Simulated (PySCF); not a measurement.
# C₂H₇NSi: core binding energies at several levels of theory, part 2 of 3

PySCF 2.14.0. Atoms count from 0. The steps go on from the part before.

**6. Core-electron binding energies: PBE, X2C**

What the job is given:

```
{"job": {"kind": "xps", "xc": "PBE"}, "charge": 0, "multiplicity": 1}
C      2.190306     0.242155     0.309636
N      1.145681     0.527023    -0.336349
Si    -0.258594    -0.519923    -0.506808
C     -1.754797     0.383571     0.158143
H      3.026834     0.964314     0.375237
H      2.357882    -0.717564     0.848203
H     -0.418099    -0.799350    -1.964990
H     -0.060095    -1.824960     0.216296
H     -1.649772     0.572382     1.237443
H     -2.670652    -0.206189    -0.001402
H     -1.870782     1.352117    -0.351193
```

Method: delta-SCF UKS PBE, pcX-2 on the ionised atom, pcseg-1 elsewhere, spin-free X2C.

Standard output:

```text
ground state, core basis on atom 0 (C), 126 functions
  cycle   1  E = -424.85136528  |g| = 5.22e-01
  cycle   2  E = -424.63308717  |g| = 1.05e+00
  cycle   3  E = -424.90604630  |g| = 2.66e-01
  cycle   4  E = -424.92263207  |g| = 3.93e-02
  cycle   5  E = -424.92304917  |g| = 9.35e-03
  cycle   6  E = -424.92307762  |g| = 3.16e-03
  cycle   7  E = -424.92307965  |g| = 9.12e-04
  cycle   8  E = -424.92308114  |g| = 1.25e-04
  E(ground) = -424.92332663 Eh
hole in C 1s of atom 0
  cycle   1  E = -413.66224100  |g| = 1.51e+00
  cycle   2  E = -411.48835848  |g| = 2.36e+00
  cycle   3  E = -413.90424902  |g| = 7.46e-01
  cycle   4  E = -414.07267743  |g| = 5.87e-01
  cycle   5  E = -414.19696287  |g| = 2.41e-01
  cycle   6  E = -414.22166701  |g| = 6.97e-02
  cycle   7  E = -414.22408850  |g| = 1.76e-02
  cycle   8  E = -414.22427834  |g| = 4.49e-03
  cycle   9  E = -414.22429390  |g| = 8.00e-04
  cycle  10  E = -414.22429303  |g| = 4.89e-04
  E(ion) = -414.22458353 Eh   <S^2> = 0.7772   hole on atom = 1.000   binding energy = 291.128 eV
ground state, core basis on atom 1 (N), 126 functions
  cycle   1  E = -424.93462569  |g| = 9.40e-02
  cycle   2  E = -424.93284951  |g| = 9.47e-02
  cycle   3  E = -424.93295388  |g| = 9.24e-02
  cycle   4  E = -424.93486914  |g| = 3.79e-03
  cycle   5  E = -424.93487157  |g| = 1.02e-03
  cycle   6  E = -424.93487237  |g| = 2.61e-04
  E(ground) = -424.93501638 Eh
hole in N 1s of atom 1
  cycle   1  E = -409.39505972  |g| = 1.88e+00
  cycle   2  E = -406.91921893  |g| = 2.61e+00
  cycle   3  E = -409.67668838  |g| = 8.51e-01
  cycle   4  E = -410.01047772  |g| = 4.63e-01
  cycle   5  E = -410.08171824  |g| = 2.23e-01
  cycle   6  E = -410.10202875  |g| = 5.18e-02
  cycle   7  E = -410.10349588  |g| = 1.28e-02
  cycle   8  E = -410.10359055  |g| = 3.52e-03
  cycle   9  E = -410.10360131  |g| = 1.11e-03
  cycle  10  E = -410.10360190  |g| = 4.29e-04
  E(ion) = -410.10375154 Eh   <S^2> = 0.7677   hole on atom = 1.000   binding energy = 403.579 eV
ground state, core basis on atom 2 (Si), 137 functions
  cycle   1  E = -424.99174876  |g| = 2.69e-01
  cycle   2  E = -424.99139512  |g| = 6.63e-02
  cycle   3  E = -424.98947638  |g| = 1.10e-01
  cycle   4  E = -424.99183916  |g| = 3.42e-02
  cycle   5  E = -424.99210118  |g| = 5.58e-03
  cycle   6  E = -424.99211194  |g| = 7.92e-04
  cycle   7  E = -424.99211022  |g| = 1.50e-04
  E(ground) = -424.99228706 Eh
hole in Si 1s of atom 2
  cycle   1  E = -356.16932392  |g| = 4.42e+00
  cycle   2  E = -355.85657548  |g| = 2.44e+00
  cycle   3  E = -356.55871754  |g| = 1.06e+00
  cycle   4  E = -357.12094451  |g| = 4.79e-01
  cycle   5  E = -357.19582617  |g| = 3.57e-01
  cycle   6  E = -357.25054576  |g| = 8.61e-02
  cycle   7  E = -357.25391505  |g| = 2.70e-02
  cycle   8  E = -357.25431553  |g| = 5.90e-03
  cycle   9  E = -357.25433515  |g| = 1.71e-03
  cycle  10  E = -357.25433699  |g| = 3.18e-04
  E(ion) = -357.25447932 Eh   <S^2> = 0.7515   hole on atom = 1.000   binding energy = 1843.240 eV
hole in Si 2p of atom 2
  cycle   1  E = -420.75613961  |g| = 1.23e+00
  cycle   2  E = -420.37267098  |g| = 1.34e+00
  cycle   3  E = -420.99287797  |g| = 3.85e-01
  cycle   4  E = -421.07156238  |g| = 1.62e-01
  cycle   5  E = -421.07915927  |g| = 1.19e-01
  cycle   6  E = -421.08505411  |g| = 3.40e-02
  cycle   7  E = -421.08567813  |g| = 3.53e-03
  cycle   8  E = -421.08568291  |g| = 1.96e-03
  cycle   9  E = -421.08568541  |g| = 3.47e-04
  E(ion) = -421.08581184 Eh   <S^2> = 0.7518   hole on atom = 1.002   binding energy = 106.301 eV
  2p3/2 = 106.063 eV   2p1/2 = 106.687 eV
ground state, core basis on atom 3 (C), 126 functions
  cycle   1  E = -424.92062960  |g| = 7.38e-02
  cycle   2  E = -424.92052904  |g| = 2.95e-02
  cycle   3  E = -424.92040492  |g| = 3.84e-02
  cycle   4  E = -424.92072065  |g| = 1.29e-02
  cycle   5  E = -424.92076177  |g| = 2.27e-03
  cycle   6  E = -424.92076374  |g| = 2.03e-04
  E(ground) = -424.92099630 Eh
hole in C 1s of atom 3
  cycle   1  E = -413.72273046  |g| = 1.52e+00
  cycle   2  E = -412.09755577  |g| = 2.18e+00
  cycle   3  E = -414.12161684  |g| = 5.57e-01
  cycle   4  E = -414.15722340  |g| = 5.08e-01
  cycle   5  E = -414.26270813  |g| = 2.04e-01
  cycle   6  E = -414.28122863  |g| = 5.95e-02
  cycle   7  E = -414.28311801  |g| = 9.57e-03
  cycle   8  E = -414.28317472  |g| = 2.74e-03
  cycle   9  E = -414.28318004  |g| = 8.42e-04
  cycle  10  E = -414.28318065  |g| = 2.87e-04
  E(ion) = -414.28331570 Eh   <S^2> = 0.7603   hole on atom = 1.000   binding energy = 289.466 eV
```

It took 25 s on 1 thread of Arm Neoverse N1, shared host; peak memory 0.48 GiB.

The holes in one table. −ε is the ground-state orbital energy:

| hole | stands for | environment | ΔSCF (eV; 2p as the shell's mean) | −ε (eV) | ⟨S²⟩ |
| --- | --- | --- | --- | --- | --- |
| C1s on C0 | C0 | C=N carbon | 291.13 | 270.5 | 0.777 |
| N1s on N1 | N1 | imine nitrogen | 403.58 | 380.4 | 0.768 |
| Si1s on Si2 | Si2 | silicon bonded to C, N, 2 H | 1843.24 | 1783.4 | 0.751 |
| Si2p on Si2 | Si2 | silicon bonded to C, N, 2 H | 106.27 | 94.0 | 0.752 |
| C1s on C3 | C3 | methyl carbon bonded to Si | 289.47 | 268.8 | 0.760 |

With the spin-orbit splitting: Si2 2p3/2 106.06, 2p1/2 106.69 eV. The table gives each 2p level as the mean over the whole 2p shell (two parts 2p3/2, one part 2p1/2), which differs a little from the single hole in the log.

**7. X-ray photoelectron lines: HF, X2C**

The job, as its differences from that of step 6:

```diff
@@ -1,2 +1,2 @@
-{"job": {"kind": "xps", "xc": "PBE"}, "charge": 0, "multiplicity": 1}
+{"job": {"kind": "xps", "xc": "HF"}, "charge": 0, "multiplicity": 1}
 C      2.190306     0.242155     0.309636
```

With the program's defaults for keys left out, this is: delta-SCF UKS HF, pcX-2 on the ionised atom, pcseg-1 elsewhere, spin-free X2C.

Standard output:

```text
ground state, core basis on atom 0 (C), 126 functions
  cycle   1  E = -423.70613741  |g| = 4.14e-01
  cycle   2  E = -423.75408313  |g| = 2.21e-01
  cycle   3  E = -423.76454602  |g| = 6.57e-02
  cycle   4  E = -423.76605275  |g| = 1.58e-02
  cycle   5  E = -423.76615294  |g| = 5.26e-03
  cycle   6  E = -423.76617481  |g| = 2.39e-03
  cycle   7  E = -423.76617911  |g| = 7.30e-04
  cycle   8  E = -423.76617948  |g| = 1.29e-04
  E(ground) = -423.76617948 Eh
hole in C 1s of atom 0
  cycle   1  E = -412.46594246  |g| = 1.48e+00
  cycle   2  E = -412.76016962  |g| = 8.89e-01
  cycle   3  E = -413.01169196  |g| = 1.69e-01
  cycle   4  E = -413.02481469  |g| = 6.08e-02
  cycle   5  E = -413.02722757  |g| = 2.78e-02
  cycle   6  E = -413.02939437  |g| = 2.18e-02
  cycle   7  E = -413.03143305  |g| = 1.97e-02
  cycle   8  E = -413.03381668  |g| = 1.75e-02
  cycle   9  E = -413.03741697  |g| = 8.23e-03
  cycle  10  E = -413.03742932  |g| = 4.61e-03
  cycle  11  E = -413.03752564  |g| = 2.65e-03
  cycle  12  E = -413.03754022  |g| = 1.45e-03
  cycle  13  E = -413.03755189  |g| = 4.33e-04
  E(ion) = -413.03755189 Eh   <S^2> = 1.1295   hole on atom = 1.000   binding energy = 291.941 eV
ground state, core basis on atom 1 (N), 126 functions
  cycle   1  E = -423.78014471  |g| = 3.29e-02
  cycle   2  E = -423.78024902  |g| = 9.07e-03
  cycle   3  E = -423.78026148  |g| = 5.35e-03
  cycle   4  E = -423.78026741  |g| = 3.95e-04
  E(ground) = -423.78026741 Eh
hole in N 1s of atom 1
  cycle   1  E = -408.22720238  |g| = 1.84e+00
  cycle   2  E = -408.58679973  |g| = 1.13e+00
  cycle   3  E = -408.93290132  |g| = 1.37e-01
  cycle   4  E = -408.94054160  |g| = 3.47e-02
  cycle   5  E = -408.94152990  |g| = 1.92e-02
  cycle   6  E = -408.94240391  |g| = 1.09e-02
  cycle   7  E = -408.94284582  |g| = 6.90e-03
  cycle   8  E = -408.94307093  |g| = 3.34e-03
  cycle   9  E = -408.94313414  |g| = 9.73e-04
  cycle  10  E = -408.94313753  |g| = 2.83e-04
  E(ion) = -408.94313753 Eh   <S^2> = 0.8279   hole on atom = 1.000   binding energy = 403.739 eV
ground state, core basis on atom 2 (Si), 137 functions
  cycle   1  E = -423.83670065  |g| = 7.54e-02
  cycle   2  E = -423.83696975  |g| = 1.37e-02
  cycle   3  E = -423.83699587  |g| = 8.02e-03
  cycle   4  E = -423.83700965  |g| = 1.10e-03
  cycle   5  E = -423.83701014  |g| = 3.90e-04
  E(ground) = -423.83701014 Eh
hole in Si 1s of atom 2
  cycle   1  E = -354.89482095  |g| = 4.32e+00
  cycle   2  E = -355.83148808  |g| = 1.01e+00
  cycle   3  E = -355.93880786  |g| = 1.03e-01
  cycle   4  E = -355.94263714  |g| = 2.88e-02
  cycle   5  E = -355.94308596  |g| = 6.57e-03
  cycle   6  E = -355.94314755  |g| = 3.43e-03
  cycle   7  E = -355.94316398  |g| = 1.83e-03
  cycle   8  E = -355.94317132  |g| = 9.97e-04
  cycle   9  E = -355.94317408  |g| = 5.60e-04
  cycle  10  E = -355.94317526  |g| = 3.46e-04
  E(ion) = -355.94317526 Eh   <S^2> = 0.7548   hole on atom = 1.000   binding energy = 1847.485 eV
hole in Si 2p of atom 2
  cycle   1  E = -419.60831138  |g| = 1.21e+00
  cycle   2  E = -419.88917558  |g| = 4.14e-01
  cycle   3  E = -419.92602167  |g| = 4.28e-02
  cycle   4  E = -419.92705738  |g| = 1.86e-02
  cycle   5  E = -419.92731718  |g| = 6.97e-03
  cycle   6  E = -419.92739689  |g| = 4.26e-03
  cycle   7  E = -419.92742529  |g| = 1.89e-03
  cycle   8  E = -419.92743372  |g| = 8.88e-04
  cycle   9  E = -419.92743596  |g| = 4.99e-04
  E(ion) = -419.92743596 Eh   <S^2> = 0.7597   hole on atom = 1.002   binding energy = 106.385 eV
  2p3/2 = 106.194 eV   2p1/2 = 106.789 eV
ground state, core basis on atom 3 (C), 126 functions
  cycle   1  E = -423.76379915  |g| = 2.54e-02
  cycle   2  E = -423.76388064  |g| = 3.72e-03
  cycle   3  E = -423.76388556  |g| = 1.62e-03
  cycle   4  E = -423.76388631  |g| = 5.03e-04
  cycle   5  E = -423.76388643  |g| = 1.72e-04
  E(ground) = -423.76388643 Eh
hole in C 1s of atom 3
  cycle   1  E = -412.55024109  |g| = 1.49e+00
  cycle   2  E = -412.91830826  |g| = 7.48e-01
  cycle   3  E = -413.10156727  |g| = 9.52e-02
  cycle   4  E = -413.10544533  |g| = 1.98e-02
  cycle   5  E = -413.10604036  |g| = 1.17e-02
  cycle   6  E = -413.10634889  |g| = 4.90e-03
  cycle   7  E = -413.10639929  |g| = 1.68e-03
  cycle   8  E = -413.10640507  |g| = 5.73e-04
  cycle   9  E = -413.10640552  |g| = 2.88e-04
  E(ion) = -413.10640552 Eh   <S^2> = 0.7833   hole on atom = 1.000   binding energy = 290.005 eV
```

Run time: 22 s. Hardware: 1 thread of Arm Neoverse N1, shared host; peak memory 0.48 GiB.

The holes in one table. −ε is the ground-state orbital energy:

| hole | stands for | environment | ΔSCF (eV; 2p as the shell's mean) | −ε (eV) | ⟨S²⟩ |
| --- | --- | --- | --- | --- | --- |
| C1s on C0 | C0 | C=N carbon | 291.94 (doubtful) | 307.5 | 1.130 |
| N1s on N1 | N1 | imine nitrogen | 403.74 | 423.2 | 0.828 |
| Si1s on Si2 | Si2 | silicon bonded to C, N, 2 H | 1847.49 | 1876.0 | 0.755 |
| Si2p on Si2 | Si2 | silicon bonded to C, N, 2 H | 106.39 | 115.1 | 0.760 |
| C1s on C3 | C3 | methyl carbon bonded to Si | 290.00 | 305.1 | 0.783 |

Doubtful: the ion did not converge, its hole moved, or its ⟨S²⟩ is well above 0.75.

With the spin-orbit splitting: Si2 2p3/2 106.19, 2p1/2 106.79 eV. The table gives each 2p level as the mean over the whole 2p shell (two parts 2p3/2, one part 2p1/2), which differs a little from the single hole in the log.

**8. X-ray photoelectron lines: SCAN, X2C**

The job, as its differences from that of step 7:

```diff
@@ -1,2 +1,2 @@
-{"job": {"kind": "xps", "xc": "HF"}, "charge": 0, "multiplicity": 1}
+{"job": {"kind": "xps", "basis": "pcX-1"}, "charge": 0, "multiplicity": 1}
 C      2.190306     0.242155     0.309636
```

Level: delta-SCF UKS SCAN, pcX-1 on the ionised atom, pcseg-1 elsewhere, spin-free X2C.

Standard output:

```text
ground state, core basis on atom 0 (C), 105 functions
  cycle   1  E = -425.08446846  |g| = 5.31e-01
  cycle   2  E = -424.91791601  |g| = 9.47e-01
  cycle   3  E = -425.14416262  |g| = 2.14e-01
  cycle   4  E = -425.15512702  |g| = 3.36e-02
  cycle   5  E = -425.15545335  |g| = 8.24e-03
  cycle   6  E = -425.15547261  |g| = 3.31e-03
  cycle   7  E = -425.15547341  |g| = 1.48e-03
  cycle   8  E = -425.15547328  |g| = 3.38e-04
  E(ground) = -425.19383928 Eh
hole in C 1s of atom 0
  cycle   1  E = -413.85669419  |g| = 1.49e+00
  cycle   2  E = -412.10089660  |g| = 2.12e+00
  cycle   3  E = -414.13903419  |g| = 6.99e-01
  cycle   4  E = -414.33725746  |g| = 4.37e-01
  cycle   5  E = -414.40005294  |g| = 2.25e-01
  cycle   6  E = -414.42206694  |g| = 4.98e-02
  cycle   7  E = -414.42345166  |g| = 1.30e-02
  cycle   8  E = -414.42362124  |g| = 6.06e-03
  cycle   9  E = -414.42369904  |g| = 3.86e-03
  cycle  10  E = -414.42374984  |g| = 2.32e-03
  cycle  11  E = -414.42376721  |g| = 9.92e-04
  cycle  12  E = -414.42377028  |g| = 4.23e-04
  E(ion) = -414.46055444 Eh   <S^2> = 0.8199   hole on atom = 1.000   binding energy = 292.068 eV
ground state, core basis on atom 1 (N), 105 functions
  cycle   1  E = -425.15603002  |g| = 6.71e-02
  cycle   2  E = -425.15170401  |g| = 1.51e-01
  cycle   3  E = -425.15692776  |g| = 1.20e-02
  cycle   4  E = -425.15695775  |g| = 4.79e-03
  cycle   5  E = -425.15696368  |g| = 1.19e-03
  cycle   6  E = -425.15696500  |g| = 2.75e-04
  E(ground) = -425.19369666 Eh
hole in N 1s of atom 1
  cycle   1  E = -409.58898636  |g| = 1.86e+00
  cycle   2  E = -408.26815243  |g| = 2.26e+00
  cycle   3  E = -410.11350049  |g| = 5.80e-01
  cycle   4  E = -410.20007822  |g| = 4.04e-01
  cycle   5  E = -410.28421776  |g| = 1.50e-01
  cycle   6  E = -410.29472647  |g| = 4.05e-02
  cycle   7  E = -410.29556301  |g| = 1.15e-02
  cycle   8  E = -410.29567851  |g| = 4.13e-03
  cycle   9  E = -410.29571022  |g| = 2.11e-03
  cycle  10  E = -410.29571977  |g| = 8.64e-04
  cycle  11  E = -410.29571962  |g| = 2.06e-04
  E(ion) = -410.33147855 Eh   <S^2> = 0.7840   hole on atom = 1.000   binding energy = 404.422 eV
ground state, core basis on atom 2 (Si), 117 functions
  cycle   1  E = -425.25427190  |g| = 1.85e-01
  cycle   2  E = -425.25279192  |g| = 9.35e-02
  cycle   3  E = -425.25012833  |g| = 1.39e-01
  cycle   4  E = -425.25471068  |g| = 1.02e-02
  cycle   5  E = -425.25472827  |g| = 3.34e-03
  cycle   6  E = -425.25473230  |g| = 3.90e-04
  E(ground) = -425.25071477 Eh
hole in Si 1s of atom 2
  cycle   1  E = -356.32783491  |g| = 4.35e+00
  cycle   2  E = -356.43283827  |g| = 2.11e+00
  cycle   3  E = -356.99278154  |g| = 7.99e-01
  cycle   4  E = -357.31757623  |g| = 3.35e-01
  cycle   5  E = -357.36320062  |g| = 2.00e-01
  cycle   6  E = -357.38102179  |g| = 5.73e-02
  cycle   7  E = -357.38245111  |g| = 1.67e-02
  cycle   8  E = -357.38261325  |g| = 4.37e-03
  cycle   9  E = -357.38261883  |g| = 2.36e-03
  cycle  10  E = -357.38262314  |g| = 3.21e-04
  E(ion) = -357.38669649 Eh   <S^2> = 0.7522   hole on atom = 1.000   binding energy = 1846.674 eV
hole in Si 2p of atom 2
  cycle   1  E = -420.98399793  |g| = 1.23e+00
  cycle   2  E = -420.83198903  |g| = 1.10e+00
  cycle   3  E = -421.24546046  |g| = 3.10e-01
  cycle   4  E = -421.29664764  |g| = 1.25e-01
  cycle   5  E = -421.30179253  |g| = 7.96e-02
  cycle   6  E = -421.30462940  |g| = 2.16e-02
  cycle   7  E = -421.30487309  |g| = 3.16e-03
  cycle   8  E = -421.30487805  |g| = 1.77e-03
  cycle   9  E = -421.30488023  |g| = 3.87e-04
  E(ion) = -421.31174514 Eh   <S^2> = 0.7517   hole on atom = 1.002   binding energy = 107.185 eV
  2p3/2 = 106.949 eV   2p1/2 = 107.570 eV
ground state, core basis on atom 3 (C), 105 functions
  cycle   1  E = -425.15466734  |g| = 4.62e-02
  cycle   2  E = -425.15446533  |g| = 5.19e-02
  cycle   3  E = -425.15519342  |g| = 1.00e-02
  cycle   4  E = -425.15520730  |g| = 6.86e-03
  cycle   5  E = -425.15521728  |g| = 1.95e-03
  cycle   6  E = -425.15521699  |g| = 2.22e-04
  E(ground) = -425.19368683 Eh
hole in C 1s of atom 3
  cycle   1  E = -413.92698785  |g| = 1.50e+00
  cycle   2  E = -413.40706091  |g| = 1.68e+00
  cycle   3  E = -414.44992484  |g| = 3.10e-01
  cycle   4  E = -414.48394259  |g| = 1.00e-01
  cycle   5  E = -414.48786826  |g| = 5.84e-02
  cycle   6  E = -414.48934783  |g| = 2.74e-02
  cycle   7  E = -414.48970107  |g| = 3.55e-03
  cycle   8  E = -414.48971189  |g| = 1.24e-03
  cycle   9  E = -414.48971365  |g| = 4.74e-04
  E(ion) = -414.52697361 Eh   <S^2> = 0.7667   hole on atom = 1.000   binding energy = 290.256 eV
```

Wall time 30 s (1 thread of Arm Neoverse N1, shared host); peak memory 0.48 GiB.

Binding energies by hole, beside the orbital energy of the ground state; the difference holds orbital relaxation and, for a density functional, its self-interaction error:

| hole | stands for | environment | ΔSCF (eV; 2p as the shell's mean) | −ε (eV) | ⟨S²⟩ |
| --- | --- | --- | --- | --- | --- |
| C1s on C0 | C0 | C=N carbon | 292.07 | 275.1 | 0.820 |
| N1s on N1 | N1 | imine nitrogen | 404.42 | 385.4 | 0.784 |
| Si1s on Si2 | Si2 | silicon bonded to C, N, 2 H | 1846.67 | 1793.4 | 0.752 |
| Si2p on Si2 | Si2 | silicon bonded to C, N, 2 H | 107.16 | 96.3 | 0.752 |
| C1s on C3 | C3 | methyl carbon bonded to Si | 290.26 | 273.2 | 0.767 |

With the spin-orbit splitting: Si2 2p3/2 106.95, 2p1/2 107.57 eV. The table gives each 2p level as the mean over the whole 2p shell (two parts 2p3/2, one part 2p1/2), which differs a little from the single hole in the log.

[end of part 2 of 3]
